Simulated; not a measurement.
# TePd: one candidate of a structure search, part 3 of 3

Aim: relax a trial structure of TePd and see where it ends.

DFT PBE, scalar-relativistic, plane waves, PAW.

## (6) Changed: ecutwfc 550 eV, xc r2scan, hubbard.sites [{species: Pd, l: d, u_eff: 5.0}], hubbard.double_counting amf

Input file input.yaml:

```yaml
crystal:
  lattice:
    - [3.522474969, 0.0, 0.0]
    - [0.0, 3.522474969, 0.0]
    - [0.0, 0.0, 4.2805331359]
  atoms:
    - { symbol: Te, position: [0.5, 0.5, 0.1516576947] }
    - { symbol: Pd, position: [0.0, 0.0, 0.3874054953] }
basis:
  ecutwfc: "550 eV"
kpoints:
  mp_grid: { grid: [16, 16, 12] }
hamiltonian:
  xc: r2scan
  hubbard: { sites: [{ species: Pd, l: d, u_eff: 5.0 }], double_counting: amf }
scf:
  occupations: { method: gaussian, width: 0.1 }
output:
  forces: true
  eigenvalues: true
  stress: true
```

Command:

```console
$ dft run input.yaml --threads 1 --pin off --max-ram 2560MiB --backend cpu --events-out ev --progress --plain --runs-dir out
```

Standard output, cut to the lines that bear on the results:

```text
Warning: RAYON_NUM_THREADS=1 ignored (pool sized by the plan → 1); use --threads N
Te: projections on atomic orbitals take those of the free atom [Kr] 4d10 5s2 5p4, of charge +0.00 (hamiltonian.pseudopotentials.projection_atoms); the dataset's partial waves leave at most 7.8e-6 of an orbital's norm unspanned inside its sphere
[...]
--- Forces (eV/Å), atoms counted from 1 ---
  atom   1  Te    -0.00000000     0.00000000     0.31362271
  atom   2  Pd    -0.00000000     0.00000000    -0.31385550
[...]
--- Stress (GPa, compression-positive) ---
       -0.711393       0.000000       0.000000
        0.000000      -0.711393       0.000000
        0.000000       0.000000      -1.128129
  P = ⅓ Tr σ = -0.8503 GPa (-8.503 kbar)
--- Band table (eV; the first three rows and the last of 315) ---
[... band rows left out ...]
[...]
Occupation matrices written to <dir>
```

Wall time 2 min (1 thread of Arm Neoverse V1, shared host); peak memory 1 GiB.

| run | ending | energy change | pressure (GPa) | gap (eV) | force (eV/Å) | cycles | time |
| --- | --- | --- | --- | --- | --- | --- | --- |
| step 5 | converged | - | 0.0 | 0.00 | 0.00 | - | 6.5 min |
| variant | converged | not comparable | -0.9 | 0.00 | 0.31 | 10 | 2 min |

A change of functional puts the total energy on another scale; the pressure goes from 0.0 to -0.9 GPa and the largest force goes from 0.00 to 0.31 eV/Å. The cutoff, Hubbard U and double counting of the Hubbard term changed too.

## (7) Second relaxation, mesh chosen anew

Input file input.yaml:

```yaml
crystal:
  lattice:
    - [3.522474969, 0.0, 0.0]
    - [0.0, 3.522474969, 0.0]
    - [0.0, 0.0, 4.2805331359]
  atoms:
    - { symbol: Te, position: [0.5, 0.5, 0.1516576947] }
    - { symbol: Pd, position: [0.0, 0.0, 0.3874054953] }
basis:
  ecutwfc: 420
kpoints:
  mp_grid: { grid: [16, 16, 14] }
hamiltonian:
  xc: pbe
scf:
  occupations: { method: gaussian, width: 0.1 }
output:
  forces: true
  stress: true
  eigenvalues: true
  write_density: true
  write_potential: true
  elf: true
  volumetric_format: npy
relax:
  adjacent_minimum: "off"
  f_tol: 0.01
  max_steps: 80
  cell: { stress_tol: 0.05 }
```

Command:

```console
$ dft run input.yaml --threads 1 --pin off --max-ram 2560MiB --backend cpu --events-out ev --progress --plain --runs-dir out
```

Standard output, cut to the lines that bear on the results:

```text
Warning: RAYON_NUM_THREADS=1 ignored (pool sized by the plan → 1); use --threads N
[...]
[... 4 set-up lines as earlier in the session ...]
[...]
Crystal: 2 atoms, lattice volume = 53.112 Å³
[...]
--- Band table (eV; the first three rows and the last of 360) ---
[... band rows left out ...]
[...]
--- Relaxed structure (1 steps of the walk, 1 accepted, 1 SCFs on fresh bases) ---
  F+E_penalty+E_count = -13952.96831947 eV   max|allowed force component| = 1.486e-3 eV/Å   (the final SCF, on the basis selected at the relaxed cell)
  cell:  # Å, volume = 53.1121 Å³
    - [3.522474969, 0.0, 0.0]
    - [0.0, 3.522474969, 0.0]
    - [0.0, 0.0, 4.2805331359]
  atoms:
    - { symbol: Te, position: [0.5, 0.5, 0.1516576947] }
    - { symbol: Pd, position: [0.0, 0.0, 0.3874054953] }
```

It took 90 s on 1 thread of Arm Neoverse V1, shared host; peak memory 0.66 GiB.

Step by step:

| step | energy from step 1 (eV/cell) | largest force component (eV/Å) | pressure (GPa) | volume (Å³) |
| --- | --- | --- | --- | --- |
| 1 | 0.0000 | 0.0014 | 0.01 | 53.11 |
| 2 | 0.0000 | 0.0015 | 0.01 | 53.11 |

Step 1 is the start. Step 2 repeats the geometry before it on a plane-wave basis chosen anew for that cell, so its energy need not be comparable with the rows above.

|  | before | after | change |
| --- | --- | --- | --- |
| a (Å) | 3.522 | 3.522 | 0.0 % |
| b (Å) | 3.522 | 3.522 | 0.0 % |
| c (Å) | 4.281 | 4.281 | 0.0 % |
| volume (Å³/atom) | 26.56 | 26.56 | 0.0 % |
| shortest distance (Å) | 2.687 | 2.687 | 0.0 % |
| space group (0.01 Å) | P4mm | P4mm | same |

Forces and stress were held to the start's 8 operations: a distortion of lower symmetry was not tested.

Density in a lattice plane of the grid's cell (edges 3.52 and 4.28 Å, at 0.000 of the third edge), which holds Pd.

Ten even steps from '0' (0.03 e/Å³) to '9' (13.75 e/Å³):
```
00000000000000000000
00000000000000000000
00000000000000000000
00000000000000000000
00000000000000000000
00000000000000000000
00000000000000000000
00000000000000000000
22100000000000000012
65421000000000001245
98642000000000002468
99852100000000012589
99752000000000002579
77531000000000001357
44210000000000000124
11100000000000000011
00000000000000000000
00000000000000000000
00000000000000000000
00000000000000000000
```
Columns run along the first of these edges and rows up along the second, over one cell in 20 and 20 even steps from the bottom left corner. Atoms in the plane (fractional): Pd at (0.00, 0.39).

ELF in the same plane.

Ten even steps from '0' (0.03) to '9' (0.56):
```
11111100000000011111
00000000000000000000
00000000000000000000
00000000000000000000
11100000000000000011
22221100000000011222
44332211000001122334
77653321111111233567
99875432111112345789
99997532211122357999
57999642222222469997
35899743222223479985
46899643222223469986
78998532233322358998
99986433333333346899
88764333333333334678
55543333222223333455
44333322222222233334
33322222111112222233
22221111111111111222
```
Columns run along the first of these edges and rows up along the second, over one cell in 20 and 20 even steps from the bottom left corner. Atoms in the plane (fractional): Pd at (0.00, 0.39).

Both are smooth fields of the valence electrons: close to the nuclei they are not physical.

Maxima of ELF outside the ion cores: 0.79 beside Te, off the lines to its neighbours, 1.3 Å from Te.

## (8) Outcome

What follows sums up all 3 parts. Changes of volume or cell count from the first structure of part 1.

| quantity | value |
| --- | --- |
| symmetry at the end (tolerance 0.05 Å) | space group P4mm (No. 99) |
| conventional cell | a = 3.522 Å, b = 3.522 Å, c = 4.281 Å, α = 90.00°, β = 90.00°, γ = 90.00° |
| volume | 26.56 Å³/atom |
| energy over the elements | -0.08 eV/atom |
| gap on the mesh | none (metal) |

The space group P4mm (No. 99) is kept, and the volume per atom shrinks by 4.8 % from the first guess. It lies below the elements, which doesn't yet make it stable: competing phases were not computed in this session. No finished test with a distortion of lower symmetry is shown, so the end may be a saddle point. Spin-orbit coupling is left out for Te. Layers here are held mostly by dispersion, which this level lacks, so their spacing and the stiffness across them are unreliable there. Other magnetic orders were not searched.
